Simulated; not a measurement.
# CdSeS3: from a guess to a relaxed structure, part 3 of 3

Aim: relax a trial structure of CdSeS3 and see where it ends.

DFT PBE, scalar-relativistic, plane waves, PAW.

## 4. Relaxation on the finer mesh

The end of the coarse run is made exact in the group found at a tolerance of 0.06 Å and reduced to its primitive cell.

File input.yaml:

```yaml
crystal:
  lattice:
    - [2.7851754673, 1.6080218058, 4.3365075958]
    - [-2.7851754673, 1.6080218058, 4.3365075958]
    - [0.0, -3.2160436116, 4.3365075958]
  atoms:
    - { symbol: Cd, position: [0.5, 0.5, 0.5] }
    - { symbol: Se, position: [0.0, 0.0, 0.0] }
    - { symbol: S, position: [0.0, 0.5, 0.5] }
    - { symbol: S, position: [0.5, 0.0, 0.5] }
    - { symbol: S, position: [0.5, 0.5, 0.0] }
basis:
  ecutwfc: 420
kpoints:
  mp_grid: { grid: [12, 12, 12] }
hamiltonian:
  xc: pbe
scf:
  occupations: { method: gaussian, width: 0.1 }
output:
  forces: true
  stress: true
  eigenvalues: true
  write_density: true
  write_potential: true
  elf: true
  volumetric_format: npy
relax:
  adjacent_minimum: "off"
  f_tol: 0.01
  max_steps: 80
  cell: { stress_tol: 0.05 }
```

Launch:

```console
$ dft run input.yaml --threads 1 --pin off --max-ram 2560MiB --backend cpu --events-out ev --progress --plain --runs-dir out
```

The log of the run:

```text
Warning: RAYON_NUM_THREADS=1 ignored (pool sized by the plan → 1); use --threads N
Engine: dft, aarch64-unknown-linux-gnu
Pseudopotentials: kind: paw
Pseudopotential: Cd, paw, valence charge 20, recommended cutoff 420 eV (normal), Cd.paw
Pseudopotential: Se, paw, valence charge 16, recommended cutoff 420 eV (normal), Se.paw
Pseudopotential: S, paw, valence charge 6, recommended cutoff 420 eV (normal), S.paw
Functional definition: PBE
  parameter kappa = 0.804
  parameter beta = 0.06672455060314922
  exchange = pbe_x(kappa = kappa, mu = beta*pi^2/3)
  correlation = pbe_c(beta = beta)
Crystal: 5 atoms, lattice volume = 116.529 Å³
Basis set: ecut = 420 eV, 2265 PW (Γ), exchange–correlation on 80×80×80 points (8 copies of the dense FFT grid, shifted against one another)
Bands: 33, of which v1, the nominal top of the filled ones, is band 27 counted from 1 (26 counted from 0)
Symmetry: 12 space group operations
Space group: R-3m (ITA 166), of the structure as read, at distance tolerance 4.9e-5 Å
k-points: 189 of 1728
Non-local potential: Cd, projectors of the file, l = 0: 3, l = 1: 2, l = 2: 2, l = 3: 1
Non-local potential: Se, projectors of the file, l = 0: 2, l = 1: 2, l = 2: 3, l = 3: 1
Non-local potential: S, projectors of the file, l = 0: 2, l = 1: 2, l = 2: 2
PAW form: soft (Blöchl's): semilocal exchange-correlation on the pseudo side does not see the compensation charge
PAW one-centre angular grid: Cd, 590 points (default); XC on 64 Gauss nodes
PAW one-centre angular grid: Se, 590 points (default); XC on 64 Gauss nodes
PAW one-centre angular grid: S, 110 points (default); XC on 64 Gauss nodes
Initial density: superposition of atomic densities (neutral atoms: chi_scale 0, normalization atom), corrected by the library's trained network
Initial wavefunctions: pseudopotential atomic-orbital guess
Functional: x = pbe(κ = 0.804, μ = 0.2195149727645171), c = pbe(β = 0.06672455060314922)
SCF iter   1: F=—  HF=-16427.413439 eV  |F-HF|=—  |Δ(HF+E_count)|=         —  Δρ=3.80e-3  dr2=3.04e-2  ethr=1.77e-3  ⟨swp⟩=6.9  Hψ=25780  notcnv=0
preconditioner: auto → LDOS  [metal: Δε(μ)=0.028 eV  Ē_g=9.495 eV  σ=0.100 eV  W_gap=0.16  n_scr=26 (ndim 8)  ℏωp=20.6 eV  f_vac=0.118  D(μ)=1.38/eV (n_scr^D=8)  β→1.0]
SCF iter   2: F=—  HF=-16427.408185 eV  |F-HF|=—  |Δ(HF+E_count)|=   5.25e-3  Δρ=1.89e-3  dr2=7.79e-3  ethr=5.63e-5  ⟨swp⟩=2.0  Hψ=11576  notcnv=0  defer=170
SCF iter   3: F=—  HF=-16427.406204 eV  |F-HF|=—  |Δ(HF+E_count)|=   1.98e-3  Δρ=2.75e-4  dr2=1.29e-4  ethr=1.44e-5  ⟨swp⟩=2.0  Hψ=8832  notcnv=0  defer=170
SCF iter   4: F=—  HF=-16427.406184 eV  |F-HF|=—  |Δ(HF+E_count)|=   1.92e-5  Δρ=1.16e-4  dr2=1.18e-5  ethr=2.39e-7  ⟨swp⟩=2.0  Hψ=10864  notcnv=0  defer=170
SCF iter   5: F=—  HF=-16427.406204 eV  |F-HF|=—  |Δ(HF+E_count)|=   2.00e-5  Δρ=2.59e-5  dr2=5.65e-7  ethr=2.18e-8  ⟨swp⟩=2.0  Hψ=10942  notcnv=0  defer=170
SCF iter   6: F=-16427.406205 eV  HF=-16427.406205 eV  |F-HF|=1.61e-8  |Δ(HF+E_count)|=   3.83e-7  Δρ=5.89e-6  dr2=3.04e-8  ethr=1.85e-10  ⟨swp⟩=13.5  Hψ=46393  notcnv=0
SCF 1 converged in 6 iterations: F = -16427.406205 eV  dr2 = 3.04e-8
  Residual-converged pass: ⟨swp⟩=1.0  Hψ=6997  notcnv=0  max |occ|·‖R‖ = 7.1e-9 eV (tolerance 1.0e-8 eV)  dr2=3.04e-8  dr2_onsite=1.86e-8  max |Δocc| = 5.7e-11
relax step   1: F+E_penalty+E_count = -16427.40620480 eV  Δ(F+E_penalty+E_count) = +0.000e0 eV  max|allowed force component| = 1.067e-28 eV/Å  Δτ_max = 0.0000 Å  P = -0.208 GPa  Ω = 116.529 Å³  (6 SCF iters, dr2 threshold 1.00e-7 eV, accepted)
Crystal: 5 atoms, lattice volume = 116.022 Å³
Initial density: handed on by an earlier stage of this run
Initial wavefunctions: those handed on with the density
iter 1 solved again at ethr=1.86e-7 eV; its pass at ethr=3.10e-3 eV (dr2=1.00e-4 eV) is discarded
SCF iter   1: F=—  HF=-16427.406576 eV  |F-HF|=—  |Δ(HF+E_count)|=         —  Δρ=1.55e-4  dr2=5.20e-5  ethr=1.86e-7  ⟨swp⟩=3.2  Hψ=31011  notcnv=0
preconditioner: auto → LDOS  [metal: Δε(μ)=0.028 eV  Ē_g=9.514 eV  σ=0.100 eV  W_gap=0.15  n_scr=26 (ndim 8)  ℏωp=20.7 eV  f_vac=0.114  D(μ)=1.48/eV (n_scr^D=8)  β→1.0]
SCF iter   2: F=—  HF=-16427.406598 eV  |F-HF|=—  |Δ(HF+E_count)|=   2.14e-5  Δρ=1.78e-4  dr2=3.43e-5  ethr=9.63e-8  ⟨swp⟩=2.0  Hψ=11141  notcnv=0
SCF iter   3: F=—  HF=-16427.406587 eV  |F-HF|=—  |Δ(HF+E_count)|=   1.11e-5  Δρ=4.62e-5  dr2=2.03e-6  ethr=6.34e-8  ⟨swp⟩=2.0  Hψ=10890  notcnv=0
SCF iter   4: F=-16427.406586 eV  HF=-16427.406586 eV  |F-HF|=5.57e-9  |Δ(HF+E_count)|=   7.12e-7  Δρ=3.78e-6  dr2=1.88e-8  ethr=3.43e-10  ⟨swp⟩=7.4  Hψ=44280  notcnv=0
SCF 2 converged in 4 iterations: F = -16427.406586 eV  dr2 = 1.88e-8
relax step   2: F+E_penalty+E_count = -16427.40658599 eV  Δ(F+E_penalty+E_count) = -3.812e-4 eV  max|allowed force component| = 1.092e-28 eV/Å  Δτ_max = 0.0000 Å  P = +0.059 GPa  Ω = 116.022 Å³  energy of the carried Pulay correction = +6.503e-5 eV  (4 SCF iters, dr2 threshold 1.85e-7 eV, accepted)
Crystal: 5 atoms, lattice volume = 116.136 Å³
iter 1 solved again at ethr=7.78e-9 eV; its pass at ethr=3.10e-3 eV (dr2=4.20e-6 eV) is discarded
SCF iter   1: F=—  HF=-16427.406567 eV  |F-HF|=—  |Δ(HF+E_count)|=         —  Δρ=3.07e-5  dr2=2.60e-6  ethr=7.78e-9  ⟨swp⟩=2.0  Hψ=29326  notcnv=0
preconditioner: auto → LDOS  [metal: Δε(μ)=0.028 eV  Ē_g=9.507 eV  σ=0.100 eV  W_gap=0.15  n_scr=26 (ndim 8)  ℏωp=20.7 eV  f_vac=0.115  D(μ)=1.49/eV (n_scr^D=8)  β→1.0]
SCF iter   2: F=—  HF=-16427.406594 eV  |F-HF|=—  |Δ(HF+E_count)|=   2.62e-5  Δρ=3.49e-5  dr2=1.54e-6  ethr=4.82e-9  ⟨swp⟩=2.0  Hψ=11136  notcnv=0
SCF iter   3: F=—  HF=-16427.406593 eV  |F-HF|=—  |Δ(HF+E_count)|=   4.76e-7  Δρ=8.85e-6  dr2=7.34e-8  ethr=2.85e-9  ⟨swp⟩=2.0  Hψ=11110  notcnv=0
SCF iter   4: F=-16427.406593 eV  HF=-16427.406593 eV  |F-HF|=2.18e-10  |Δ(HF+E_count)|=   2.71e-8  Δρ=7.62e-7  dr2=6.95e-10  ethr=1.89e-11  ⟨swp⟩=6.0  Hψ=37739  notcnv=0
SCF 3 converged in 4 iterations: F = -16427.406593 eV  dr2 = 6.95e-10
relax step   3: F+E_penalty+E_count = -16427.40659309 eV  Δ(F+E_penalty+E_count) = -7.103e-6 eV  max|allowed force component| = 1.494e-29 eV/Å  Δτ_max = 0.0000 Å  P = +0.002 GPa  Ω = 116.136 Å³  energy of the carried Pulay correction = +5.040e-5 eV  (4 SCF iters, dr2 threshold 1.02e-8 eV, accepted)
Initial wavefunctions: pseudopotential atomic-orbital guess (no wavefunctions were taken with the density)
iter 1 solved again at ethr=1.40e-7 eV; its pass at ethr=3.10e-3 eV (dr2=7.54e-5 eV) is discarded
SCF iter   1: F=—  HF=-16427.406511 eV  |F-HF|=—  |Δ(HF+E_count)|=         —  Δρ=5.63e-6  dr2=7.50e-9  ethr=1.40e-7  ⟨swp⟩=3.8  Hψ=42177  notcnv=0
eigensolver tolerance schedule: the retry pair's looser diagonalisation over-reported the residual by 10057.01 of it (diagonalisation noise at 0.83 of the residual, at the tolerance the schedule requests for it); recorded, not acted on — ethr = c·dr2/N_el stays at c = 1.0e-1
preconditioner: auto → LDOS  [metal: Δε(μ)=0.027 eV  Ē_g=9.507 eV  σ=0.100 eV  W_gap=0.15  n_scr=26 (ndim 8)  ℏωp=20.7 eV  f_vac=0.115  D(μ)=1.49/eV (n_scr^D=8)  β→1.0]
SCF iter   2: F=—  HF=-16427.406540 eV  |F-HF|=—  |Δ(HF+E_count)|=   2.90e-5  Δρ=3.27e-6  dr2=7.47e-9  ethr=1.39e-11  ⟨swp⟩=3.1  Hψ=14459  notcnv=0
SCF iter   3: F=—  HF=-16427.406540 eV  |F-HF|=—  |Δ(HF+E_count)|=   3.07e-9  Δρ=1.05e-6  dr2=9.72e-10  ethr=1.38e-11  ⟨swp⟩=2.0  Hψ=10724  notcnv=0
SCF iter   4: F=-16427.406540 eV  HF=-16427.406540 eV  |F-HF|=7.28e-12  |Δ(HF+E_count)|=  2.80e-10  Δρ=1.61e-7  dr2=1.36e-11  ethr=1.00e-12  ⟨swp⟩=5.8  Hψ=34934  notcnv=0
SCF 4 converged in 4 iterations: F = -16427.406540 eV  dr2 = 1.36e-11
relax step   4: F+E_penalty+E_count = -16427.40654000 eV  Δ(F+E_penalty+E_count) = +5.309e-5 eV  max|allowed force component| = 2.566e-29 eV/Å  Δτ_max = 0.0000 Å  P = +0.002 GPa  Ω = 116.136 Å³  stress off target by 7.61e-3 GPa  SCF on the basis re-selected at this cell (its energy is not comparable with the rows above)  (4 SCF iters)
basis re-selected at this cell: Δ(F+E_penalty+E_count) = +5.309e-5 eV, ΔP = +0.000 GPa vs the last step (what re-selecting the basis moved, of the pressure what is left beyond the Pulay correction that the steps carried, after the strain that the cell walked since its last selection, with what the two solves' SCF thresholds leave and, on support functions, any second-order correction that the steps lacked; it is no measure of the basis error at this ecutwfc). This SCF's stress stands 7.61e-3 GPa from its target on what of the cell is left free (relax.cell.stress_tol is 5.00e-2 GPa) and its largest allowed force component is 2.57e-29 eV/Å (relax.f_tol is 1.00e-2 eV/Å): within both
SCF converged after 4 iterations
Free energy (F): -16427.406540 eV
Harris-Foulkes:  -16427.406540 eV  (|F-HF|=7.28e-12)
Internal energy: -16427.399106 eV  (E = F + TS)
E sigma→0 (E₀):  -16427.402823 eV
Entropy (-TS):   -0.007434 eV (-1.487 meV/atom)
Fermi energy:    6.926546 eV
--- Per-component energies (eV) ---
  E_band       = -927.117460
  E_kinetic    = 934.271752
  E_local      = -7123.059933  (includes V_loc(G=0)·N_el)
  E_nonlocal   = -472.094304
  E_hartree    = 3324.672815
  E_xc         = -567.699489
  E_vxc        = -576.092406  (∫ρ·V_xc dr)
  E_paw        = -7796.946974  (= ΣΔE_a)
  E_vpaw       = -339.487327  (= ΣTr[D̂ρ^β])
  E_aug_tail   = -0.000609  (compensation charges beyond the density's cutoff)
  E_ewald      = -4726.542364
  E_smearing   = -0.007434  (= −TS)
  E_closure    = -0.000000  (closes the sum)
  Σ components = -16427.406540   (vs F -16427.406540, Δ=0.00e0)
--- Forces (eV/Å), atoms counted from 1 ---
  atom   1  Cd    -0.00000000    -0.00000000     0.00000000
  atom   2  Se     0.00000000     0.00000000     0.00000000
  atom   3  S      0.00000000     0.00000000     0.00000000
  atom   4  S     -0.00000000     0.00000000     0.00000000
  atom   5  S      0.00000000     0.00000000     0.00000000
  max |Σ_I F_I| component: 4.00e-29 eV/Å
--- Stress (GPa, compression-positive) ---
       -0.000749      -0.000000       0.000000
       -0.000000      -0.000749       0.000000
        0.000000       0.000000       0.007609
  P = ⅓ Tr σ = 0.0020 GPa (0.020 kbar)
--- Band table (eV; the first three rows and the last of 189) ---
  k-point 0: bands = ["-95.4976", "-56.5772", "-56.5772", "-56.5633", "-41.0266", "-41.0266", "-40.7325", "-40.7325", "-40.6339", "-8.3405", "-4.9181", "-4.9181", "-4.4092", "-1.3985", "-1.3985", "-1.3459", "-1.0502", "-1.0502", "0.2689", "0.7642", "0.7642", "2.9438", "4.7437", "4.7437", "6.0962", "6.3830", "7.5779", "7.9811", "7.9811", "10.6293", "10.6293", "11.4989", "12.2776"]
  k-point 1: bands = ["-95.4976", "-56.5772", "-56.5772", "-56.5633", "-41.0266", "-41.0266", "-40.7325", "-40.7325", "-40.6339", "-8.3019", "-4.9911", "-4.9297", "-4.4584", "-1.4003", "-1.4000", "-1.3587", "-1.1361", "-1.0527", "0.4155", "0.8467", "0.9472", "2.9625", "4.6202", "4.7265", "6.2636", "6.3565", "7.4299", "7.7736", "7.9502", "10.3807", "10.5612", "11.5761", "12.3286"]
  k-point 2: bands = ["-95.4976", "-56.5772", "-56.5772", "-56.5633", "-41.0266", "-41.0266", "-40.7325", "-40.7325", "-40.6339", "-8.1866", "-5.2356", "-4.9607", "-4.5393", "-1.4276", "-1.4048", "-1.3949", "-1.2694", "-1.0585", "0.7199", "1.0850", "1.4842", "3.0209", "4.3597", "4.6782", "6.2130", "6.7140", "6.9425", "7.2638", "7.9836", "9.7205", "10.3790", "11.7853", "12.4684"]
  k-point 188: bands = ["-95.4976", "-56.5772", "-56.5772", "-56.5633", "-41.0266", "-41.0266", "-40.7325", "-40.7325", "-40.6339", "-8.1521", "-4.7005", "-4.7005", "-4.3479", "-2.1176", "-1.8116", "-1.8116", "-1.4650", "-1.4650", "0.3220", "1.0046", "1.0046", "1.7513", "6.0804", "6.0804", "6.5645", "7.6220", "8.1507", "8.1507", "10.6368", "10.6368", "10.9914", "10.9914", "11.3430"]
--- Relaxed structure (3 steps of the walk, 3 accepted, 1 SCFs on fresh bases) ---
  F+E_penalty+E_count = -16427.40654000 eV   max|allowed force component| = 2.566e-29 eV/Å   (the final SCF, on the basis selected at the relaxed cell)
  cell:  # Å, volume = 116.1362 Å³
    - [2.7804430102781637, 1.605289520450511, 4.336594458462755]
    - [-2.7804430102781637, 1.605289520450511, 4.336594458462755]
    - [-9.334772268823228e-19, -3.210579040901022, 4.336594458462755]
  atoms:
    - { symbol: Cd, position: [0.49999999999999983, 0.49999999999999983, 0.49999999999999983] }
    - { symbol: Se, position: [-5.09928735919965e-36, -9.691234504737684e-36, 1.8370205797013536e-36] }
    - { symbol: S, position: [-5.551115123125783e-17, 0.4999999999999999, 0.4999999999999999] }
    - { symbol: S, position: [0.4999999999999999, -5.551115123125783e-17, 0.4999999999999999] }
    - { symbol: S, position: [0.4999999999999999, 0.4999999999999999, -5.551115123125783e-17] }
```

It took 2.5 min on 1 thread of Arm Neoverse V2, shared host; peak memory 0.79 GiB.

Relaxation path:

```csv
step,E - E(step 1) (eV/cell),largest force component (eV/Å),pressure (GPa),volume (Å³)
1,0.0000,0.0000,-0.21,116.53
2,-0.0004,0.0000,0.06,116.02
3,-0.0004,0.0000,0.00,116.14
4,-0.0003,0.0000,0.00,116.14
```

Step 1 is the start. Step 4 repeats the geometry before it on a plane-wave basis chosen anew for that cell, so its energy need not be comparable with the rows above.

Lengths and angles in the start's conventional setting:

|  | before | after | change |
| --- | --- | --- | --- |
| a (Å) | 5.570 | 5.561 | -0.2 % |
| b (Å) | 5.570 | 5.561 | -0.2 % |
| c (Å) | 13.010 | 13.010 | 0.0 % |
| volume (Å³/atom) | 23.31 | 23.23 | -0.3 % |
| shortest distance (Å) | 2.699 | 2.698 | -0.1 % |
| space group (0.01 Å) | R-3m | R-3m | same |

The run keeps the 12 symmetry operations of the start, so it could not have lowered the symmetry.

The maps below are laid out on this run's own conventional cell (a, b, c = 5.561, 5.561, 13.010 Å).

Density in a lattice plane of the grid's cell (edges 5.56 and 13.01 Å, at 0.000 of the third edge), which holds Cd and Se and S.

Ten even steps from ' ' (0.01 e/Å³) to '@' (45.34 e/Å³):
```
                    
                    
                    
                    
                    
                    
                    
                    
..                  
++..              ..
..                  
                    
                    
                    
                    
                    
                    
                    
                    
@@..              ..
```
Columns run along the first of these edges and rows up along the second, over one cell in 10 and 20 even steps from the bottom left corner. Atoms in the plane (fractional): Cd at (0.00, 0.50), Se at (0.00, 0.00), S at (0.50, 0.00).

ELF in the same plane.

Ten even steps from '0' (0.00) to '9' (0.92):
```
9944999449
9821575128
2100010001
0000000000
0155101551
1488414884
1488515884
1256202652
5311000113
9520000025
5311000113
1256202652
1488515884
1488414884
0155101551
0000000000
2100010001
9821575128
9944999449
1656707656
```
Columns run along the first of these edges and rows up along the second, over one cell in 10 and 20 even steps from the bottom left corner. Atoms in the plane (fractional): Cd at (0.00, 0.50), Se at (0.00, 0.00), S at (0.50, 0.00).

Both are smooth fields of the valence electrons: close to the nuclei they are not physical.

The highest ELF values outside the cores: 0.92 beside Se, off the lines to its neighbours, 1.0 Å from Se; 0.92 beside S, off the lines to its neighbours, 0.8 Å from S.

## 5. A run with other settings

File input.yaml:

```yaml
crystal:
  lattice:
    - [2.7804430103, 1.6052895205, 4.3365944585]
    - [-2.7804430103, 1.6052895205, 4.3365944585]
    - [0.0, -3.2105790409, 4.3365944585]
  atoms:
    - { symbol: Cd, position: [0.5, 0.5, 0.5] }
    - { symbol: Se, position: [0.0, 0.0, 0.0] }
    - { symbol: S, position: [0.0, 0.5, 0.5] }
    - { symbol: S, position: [0.5, 0.0, 0.5] }
    - { symbol: S, position: [0.5, 0.5, 0.0] }
basis:
  ecutwfc: 420
kpoints:
  mp_grid: { grid: [12, 12, 12] }
hamiltonian:
  xc: pbe
scf:
  occupations: { method: gaussian, width: 0.1 }
  conv_thr: 400
  max_iter: 80
output:
  forces: true
  eigenvalues: true
  stress: true
```

Launch:

```console
$ dft run input.yaml --threads 1 --pin off --max-ram 2560MiB --backend cpu --events-out ev --progress --plain --runs-dir out
```

The log of the run:

```text
Error: YAML parse error: error: line 20 column 3: unknown field `conv_thr`, expected one of max_iter, algorithm, n_extra_bands, self_checks, convergence, lower_state_search, omitted_lower_state_checks, lower_solution_reach, mixing, occupations, eigensolver, initial_density, exx
  --> <input>:20:3
   |
18 | scf:
19 |   occupations: { method: gaussian, width: 0.1 }
20 |   conv_thr: 400
   |   ^ unknown field `conv_thr`, expected one of max_iter, algorithm, n_extra_bands, self_checks, convergence, lower_state_search, omitted_lower_state_checks, lower_solution_reach, mixing, occupations, eigensolver, initial_density, exx
21 |   max_iter: 80
22 | output:
   |
```

It took 0.03 s on 1 thread of Arm Neoverse V2, shared host; peak memory 0.022 GiB.

## 6. Diagnosis

The run ended at the input check. The line that matters: «line 20 column 3: unknown field `conv_thr`, expected one of max_iter, algorithm, n_extra_bands, self_checks, convergence, ...»

Look at the input: scf.conv_thr is 400; scf.max_iter is 80. The key belongs to a different code's input format, or to another block.


## 7. Results

This closing draws on all 3 parts. Changes of volume or cell count from the first structure of part 1.

| quantity | value |
| --- | --- |
| symmetry at the end (tolerance 0.05 Å) | space group R-3m (No. 166) |
| conventional cell | a = 5.561 Å, b = 5.561 Å, c = 13.010 Å, α = 90.00°, β = 90.00°, γ = 120.00° |
| volume | 23.23 Å³/atom |
| energy over the elements | +0.46 eV/atom |
| gap on the mesh | none (metal) |

In words: The space group R-3m (No. 166) is kept, and the volume per atom grows by 6.4 % from the first guess. With a positive formation energy it can't be a ground state. No finished test with a distortion of lower symmetry is shown, so the end may be a saddle point. The final runs have no spin polarisation, so no magnetic state was tried and one may lie lower.
